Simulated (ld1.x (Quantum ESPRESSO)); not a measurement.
**Sb: generating and testing a TM potential**

Do these settings give a usable potential? It is generated, then checked for transferability, scattering, ghosts and hardness.

Program: ld1.x (Quantum ESPRESSO) 7.5. Reference atom: PBEsol, scalar-relativistic, spherical and spin-unpolarised. All values are calculated.

## Step 1: Settings

The settings as typed:

```json
{"element": "antimony (Sb, Z = 51)", "type": "norm-conserving Troullier–Martins (Kleinman–Bylander form)", "frozen core": "[Kr]", "valence charge": "15", "reference configuration": "4d10 5s2 5p3", "partial waves": "5p (bound): rc 1.95 bohr; 4d (bound): rc 1.35 bohr; 5s (bound): rc 2.10 bohr", "local potential": "the s channel", "core correction": "Bessel-smoothed model core inside 1.25 bohr"}
```

The nodes and maxima of the atom's own shells, from an earlier all-electron run, set the scale for the radii.

All-electron outer shells of the reference configuration (PBEsol, scalar-relativistic, ld1.x):

```json
{"shell": "4s", "level (eV)": "-148.62", "outermost node (bohr)": "0.39", "outermost maximum (bohr)": "0.73"}
{"shell": "4p", "level (eV)": "-101.63", "outermost node (bohr)": "0.39", "outermost maximum (bohr)": "0.76"}
{"shell": "4d", "level (eV)": "-33.45", "outermost node (bohr)": "0.38", "outermost maximum (bohr)": "0.84"}
{"shell": "5s", "level (eV)": "-12.88", "outermost node (bohr)": "0.95", "outermost maximum (bohr)": "1.90"}
{"shell": "5p", "level (eV)": "-4.84", "outermost node (bohr)": "1.04", "outermost maximum (bohr)": "2.35"}
```

## Step 2: Generation

Contents of Sb.in:

```
 &input
   title='Sb', zed=51., rel=1, dft='PBESOL', iswitch=3,
   config='[Kr] 4d10 5s2 5p3',
   nld=3, rlderiv=2.30, eminld=-4.0, emaxld=5.0, deld=0.02
 /
 &inputp
   pseudotype=2, tm=.true., lloc=0,
   nlcc=.true., new_core_ps=.true., rcore=1.25,
   file_pseudopw='Sb.UPF', file_wfcaegen='ae.wfc', file_wfcncgen='nc.wfc', file_beta='beta', file_chi='chi'
 /
3
5P  2  1   3.00   0.00  1.95  1.95  0.0
4D  3  2  10.00   0.00  1.35  1.35  0.0
5S  1  0   2.00   0.00  2.10  2.10  0.0
 &test
   configts(1)='4d10 5s2 5p3'
 /
```

The run is started by

```
$ ld1.x < Sb.in > Sb.out
```

The output, Sb.out (without the banner and most projector matrices):

```text
     Program LD1 v.7.5
     --------------------------- All-electron run ----------------------------

     Sb
     scalar relativistic calculation

     atomic number is 51.00
     dft =PBESOL   lsd =0 sic =0 latt =0  beta=0.20 tr2=1.0E-14
     Exchange-correlation= PBESOL
                           (   1   4  10   8   0   0   0)
     mesh =1243 r(mesh) =  98.80758 a.u. xmin = -7.00 dx = 0.01250
     1 Ry =  13.60569312 eV, c = 137.03599908

     n l     nl                  e(Ry)          e(Ha)          e(eV)
     1 0     1S 1( 2.00)     -2226.2852     -1113.1426    -30290.1528
     2 0     2S 1( 2.00)      -338.7937      -169.3969     -4609.5235
     2 1     2P 1( 6.00)      -304.2004      -152.1002     -4138.8569
     3 0     3S 1( 2.00)       -66.4028       -33.2014      -903.4562
     3 1     3P 1( 6.00)       -55.1282       -27.5641      -750.0568
     4 0     4S 1( 2.00)       -10.9233        -5.4616      -148.6187
     4 1     4P 1( 6.00)        -7.4696        -3.7348      -101.6291
     3 2     3D 1(10.00)       -37.9122       -18.9561      -515.8217
     4 2     4D 1(10.00)        -2.4585        -1.2293       -33.4500
     5 0     5S 1( 2.00)        -0.9464        -0.4732       -12.8759
     5 1     5P 1( 3.00)        -0.3560        -0.1780        -4.8441

     final scf error:  4.5E-16 reached in  26 iterations

     Etot =  -12957.259597 Ry,   -6478.629799 Ha, -176292.497798 eV

     Ekin =   13551.099363 Ry,    6775.549682 Ha,  184372.099418 eV
     Encl =  -31344.154920 Ry,  -15672.077460 Ha, -426458.953045 eV
     Eh   =    5170.305457 Ry,    2585.152728 Ha,   70345.589396 eV
     Exc  =    -334.509497 Ry,    -167.254749 Ha,   -4551.233567 eV

     normalization and overlap integrals

     s(1S/1S) =  1.000000  <r> =   0.0284  <r2> =    0.0011  r(max) =   0.0184
     s(2S/2S) =  1.000000  <r> =   0.1227  <r2> =    0.0177  r(max) =   0.1034
     s(2P/2P) =  1.000000  <r> =   0.1071  <r2> =    0.0140  r(max) =   0.0826
     s(3S/3S) =  1.000000  <r> =   0.3308  <r2> =    0.1251  r(max) =   0.2991
     s(3P/3P) =  1.000000  <r> =   0.3289  <r2> =    0.1255  r(max) =   0.2918
     s(4S/4S) =  1.000000  <r> =   0.7908  <r2> =    0.7074  r(max) =   0.7266
     s(4P/4P) =  1.000000  <r> =   0.8525  <r2> =    0.8298  r(max) =   0.7639
     s(3D/3D) =  1.000000  <r> =   0.3055  <r2> =    0.1107  r(max) =   0.2449
     s(4D/4D) =  1.000000  <r> =   1.0310  <r2> =    1.2571  r(max) =   0.8442
     s(5S/5S) =  1.000000  <r> =   2.2237  <r2> =    5.6328  r(max) =   1.9025
     s(5P/5P) =  1.000000  <r> =   2.9067  <r2> =    9.8387  r(max) =   2.3530

     ------------------------ End of All-electron run ------------------------

     --------------------- Generating NC pseudopotential ---------------------

      Generating local pot.: lloc=0, matching radius rcloc =   2.1000

      Computing core charge for nlcc:

       r > 1.26 : true rho core
      Core charge pseudized with two Bessel functions
      Integrated core pseudo-charge :  10.67

      Wfc   5P  rcut= 1.951  Using Troullier-Martins method

      Wfc   4D  rcut= 1.341  Using Troullier-Martins method

     ------------------- End of pseudopotential generation -------------------

     [... the all-electron block is printed once more ...]


     Computing logarithmic derivative in   2.30930
     Computing logarithmic derivative in   2.30930
     Computing the partial wave expansion
       no projector for channel:   0
     R is outside the sphere for l=    1 j= 0.00
     R is outside the sphere for l=    2 j= 0.00

     ---------------------- Testing the pseudopotential ----------------------

     Sb
     scalar relativistic calculation

     atomic number is 51.00   valence charge is 15.00
     dft =PBESOL   lsd =0 sic =0 latt =0  beta=0.20 tr2=1.0E-14
     mesh =1243 r(mesh) =  98.80758 xmin = -7.00 dx = 0.01250

     n l     nl             e AE (Ry)        e PS (Ry)    De AE-PS (Ry)
     3 2     4D   1(10.00)       -2.45853       -2.45855        0.00002
     1 0     5S   1( 2.00)       -0.94636       -0.94637        0.00000
     2 1     5P   1( 3.00)       -0.35604       -0.35603       -0.00000

     eps = 5.6E-15  iter = 16

     Etot =  -12957.259597 Ry,   -6478.629799 Ha, -176292.497798 eV
     Etotps =  -184.196728 Ry,     -92.098364 Ha,   -2506.124162 eV

     Ekin =     114.909633 Ry,      57.454816 Ha,    1563.425201 eV
     Encl =    -246.291145 Ry,    -123.145572 Ha,   -3350.961732 eV
     Ehrt =     138.691534 Ry,      69.345767 Ha,    1886.994452 eV
     Ecxc =     -46.130454 Ry,     -23.065227 Ha,    -627.636803 eV
     (Ecc =     -21.152575 Ry,     -10.576288 Ha,    -287.795451 eV)
     Epseu=    -145.376297 Ry,     -72.688148 Ha,   -1977.945279 eV

     ---------------------- End of pseudopotential test ----------------------
```

Run time: 1.2 s. Hardware: 1 thread of Neoverse-V2, shared host. This counts the later configuration tests of the new file too.

Partial waves on a coarse radial grid (AE all-electron, PS pseudo):

| r (bohr) | 4d AE | 4d PS | 5p AE | 5p PS |
| --- | --- | --- | --- | --- |
| 0.105 | -0.3500 | 0.0110 | -0.0552 | 0.0025 |
| 0.210 | -0.5650 | 0.0810 | 0.1703 | 0.0101 |
| 0.315 | -0.2696 | 0.2392 | 0.1168 | 0.0226 |
| 0.420 | 0.1990 | 0.4686 | -0.0668 | 0.0397 |
| 0.525 | 0.6093 | 0.7160 | -0.2180 | 0.0611 |
| 0.630 | 0.8853 | 0.9203 | -0.2837 | 0.0866 |
| 0.735 | 1.0295 | 1.0437 | -0.2698 | 0.1158 |
| 0.840 | 1.0727 | 1.0818 | -0.2009 | 0.1485 |
| 0.945 | 1.0489 | 1.0543 | -0.1018 | 0.1848 |
| 1.050 | 0.9851 | 0.9872 | 0.0090 | 0.2246 |
| 1.155 | 0.9009 | 0.9013 | 0.1195 | 0.2682 |
| 1.260 | 0.8088 | 0.8088 | 0.2226 | 0.3154 |
| 1.365 | 0.7166 | 0.7166 | 0.3145 | 0.3656 |
| 1.470 | 0.6289 | 0.6289 | 0.3938 | 0.4176 |
| 1.575 | 0.5480 | 0.5480 | 0.4605 | 0.4691 |
| 1.680 | 0.4750 | 0.4750 | 0.5150 | 0.5170 |
| 1.785 | 0.4102 | 0.4102 | 0.5583 | 0.5585 |
| 1.890 | 0.3531 | 0.3531 | 0.5915 | 0.5915 |
| 1.995 | 0.3032 | 0.3032 | 0.6158 | 0.6158 |
| 2.100 | 0.2598 | 0.2598 | 0.6324 | 0.6324 |
| 2.205 | 0.2223 | 0.2223 | 0.6421 | 0.6421 |
| 2.310 | 0.1900 | 0.1900 | 0.6460 | 0.6460 |
| 2.415 | 0.1621 | 0.1621 | 0.6450 | 0.6450 |
| 2.520 | 0.1382 | 0.1382 | 0.6398 | 0.6398 |
| 2.625 | 0.1178 | 0.1178 | 0.6312 | 0.6312 |
| 2.730 | 0.1003 | 0.1003 | 0.6197 | 0.6197 |

[end of part 1 of 2]
